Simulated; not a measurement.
# CaBe2Ge2: the cost of one run

Computed with an electronic-structure code (DFT PBE, scalar-relativistic, plane waves, PAW, unless a step's input says otherwise).

### Step 1. The starting structure

It takes space group I4/mmm (No. 139, tetragonal). Conventional cell: a = 4.021 Å, b = 4.021 Å, c = 9.878 Å, α = 90.00°, β = 90.00°, γ = 90.00°. Around Ca (site symmetry 4/mmm) lie 8 Ge at 3.05 Å and 8 Be at 3.18 Å. Be (site symmetry -4m2) is surrounded by 4 Ge at 2.43 Å. Ge (site symmetry 4mm) is surrounded by 1 Ge at 2.21 Å and 4 Be at 2.43 Å.

As a file:

```cif
data_structure
_symmetry_space_group_name_H-M 'P 1'
_symmetry_Int_Tables_number 1
_cell_length_a 5.6988
_cell_length_b 5.6988
_cell_length_c 5.6988
_cell_angle_alpha 138.689
_cell_angle_beta 138.689
_cell_angle_gamma 59.850
_cell_volume 79.84
loop_
_atom_site_label
_atom_site_type_symbol
_atom_site_fract_x
_atom_site_fract_y
_atom_site_fract_z
_atom_site_occupancy
Ca1 Ca 0.00000 0.00000 0.00000 1
Be1 Be 0.75000 0.25000 0.50000 1
Be2 Be 0.25000 0.75000 0.50000 1
Ge1 Ge 0.38800 0.38800 0.00000 1
Ge2 Ge 0.61200 0.61200 0.00000 1
```

This is candidate A: LiCu2P2 type (I4/mmm, No. 139).

(A quick probe on a coarse mesh, which set the mesh and smearing, is not shown.)

### Step 3. Coarse relaxation (candidate A)

Input file input.yaml:

```yaml
crystal:
  lattice:
    - [-2.01027441, 2.01027441, 4.9390585581]
    - [2.01027441, -2.01027441, 4.9390585581]
    - [2.01027441, 2.01027441, -4.9390585581]
  atoms:
    - { symbol: Ca, position: [0.0, 0.0, 0.0] }
    - { symbol: Be, position: [0.75, 0.25, 0.5] }
    - { symbol: Be, position: [0.25, 0.75, 0.5] }
    - { symbol: Ge, position: [0.388, 0.388, 0.0] }
    - { symbol: Ge, position: [0.612, 0.612, 0.0] }
basis:
  ecutwfc: 420
kpoints:
  mp_grid: { grid: [6, 6, 6] }
hamiltonian:
  xc: pbe
scf:
  occupations: { method: gaussian, width: 0.1 }
  lower_state_search: "off"
output:
  forces: true
  stress: true
  eigenvalues: true
relax:
  adjacent_minimum: "off"
  f_tol: 0.04
  max_steps: 70
  cell: { stress_tol: 0.4 }
```

Started as:

```console
$ dft run input.yaml --threads 1 --pin off --max-ram 2560MiB --backend cpu --events-out ev --progress --plain --runs-dir out
```

Q: Estimate wall time and peak memory on 1 thread of Arm Neoverse V1, shared host.

About 26 s, with a peak of 0.37 GiB.
